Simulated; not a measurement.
A first try at vertical spin-state energies of C2H8OSi, SMILES COC[SiH3], using the program's Python interface.

`spin_c2h8osi.py`:
```python
"""Vertical spin-state energies of C2H8OSi."""

import dft as az

c2h8osi = (
    az.Crystal.molecule()
    .atom("C", [-0.2524, 1.9839, 0.2985])
    .atom("O", [0.1761, 0.7418, 0.6639])
    .atom("C", [-0.1558, -0.2506, -0.3386])
    .atom("Si", [0.5315, -1.9867, 0.0471])
    .atom("H", [-1.3872, 2.0053, 0.1575])
    .atom("H", [0.1693, 2.37, -0.6475])
    .atom("H", [-0.0141, 2.7417, 1.0796])
    .atom("H", [0.3675, 0.0734, -1.2814])
    .atom("H", [-1.2061, -0.2641, -0.4217])
    .atom("H", [0.0704, -2.9007, -1.041])
    .atom("H", [-0.1792, -2.5194, 1.3159])
    .atom("H", [1.957, -2.0499, 0.2015])
)

calculation = c2h8osi.basis(gaussian="aug-cc-pVDZ").functional("B3LYP", dispersion="d4")
found = {}
for unpaired in [0, 2]:
    r = calculation.spin("collinear", total=unpaired).run(threads=1, pin="off").report
    s = unpaired / 2
    found[unpaired] = r["free_energy_ev"]
    print(f"2S+1 = {unpaired + 1}: E = {found[unpaired]:.5f} eV, <S^2> = {abs(r['mean_field']['state']['spin_squared']):.3f} (pure state {s * (s + 1):.2f})")
lowest = min(found, key=found.get)
for unpaired, e in found.items():
    print(f"multiplicity {unpaired + 1}: {96.485332 * (e - found[lowest]):.1f} kJ/mol above the lowest")
```

Running `python spin_c2h8osi.py` prints:
```text
Traceback (most recent call last):
  File "spin_c2h8osi.py", line 21, in <module>
    calculation = c2h8osi.basis(gaussian="aug-cc-pVDZ").functional("B3LYP", dispersion="d4")
                  ^^^^^^^^^^^^^
AttributeError: 'Crystal' object has no attribute 'basis'
```

What is wrong, and how is it mended?

The fault: settings are called on the crystal, without .calculation(). The change:

```diff
--- before
+++ after
@@ -20,3 +20,3 @@
 
-calculation = c2h8osi.basis(gaussian="aug-cc-pVDZ").functional("B3LYP", dispersion="d4")
+calculation = c2h8osi.calculation().basis(gaussian="aug-cc-pVDZ").functional("B3LYP", dispersion="d4")
 found = {}
```

With that change:

```console
$ python spin_c2h8osi.py
2S+1 = 1: E = -12129.52758 eV, <S^2> = 0.000 (pure state 0.00)
2S+1 = 3: E = -12123.21412 eV, <S^2> = 2.004 (pure state 2.00)
multiplicity 1: 0.0 kJ/mol above the lowest
multiplicity 3: 609.2 kJ/mol above the lowest
```

Reading the output:
- Total energies depend on the basis set; only differences at equal settings carry meaning.
- The geometry is a force-field or estimated start, not a minimum of this method, and the basis set is short of its limit. All parts are taken at fixed geometry, without zero-point energy.
- b3lyp holds the VWN-RPA fit, as in Gaussian; the form of ORCA and Turbomole is b3lyp5.
- It ran for 50 s on 1 thread of Arm Neoverse V2, with other jobs on the host, peak memory 0.64 GiB.

(Lines on the test bed's own set-up are left out of the output.)
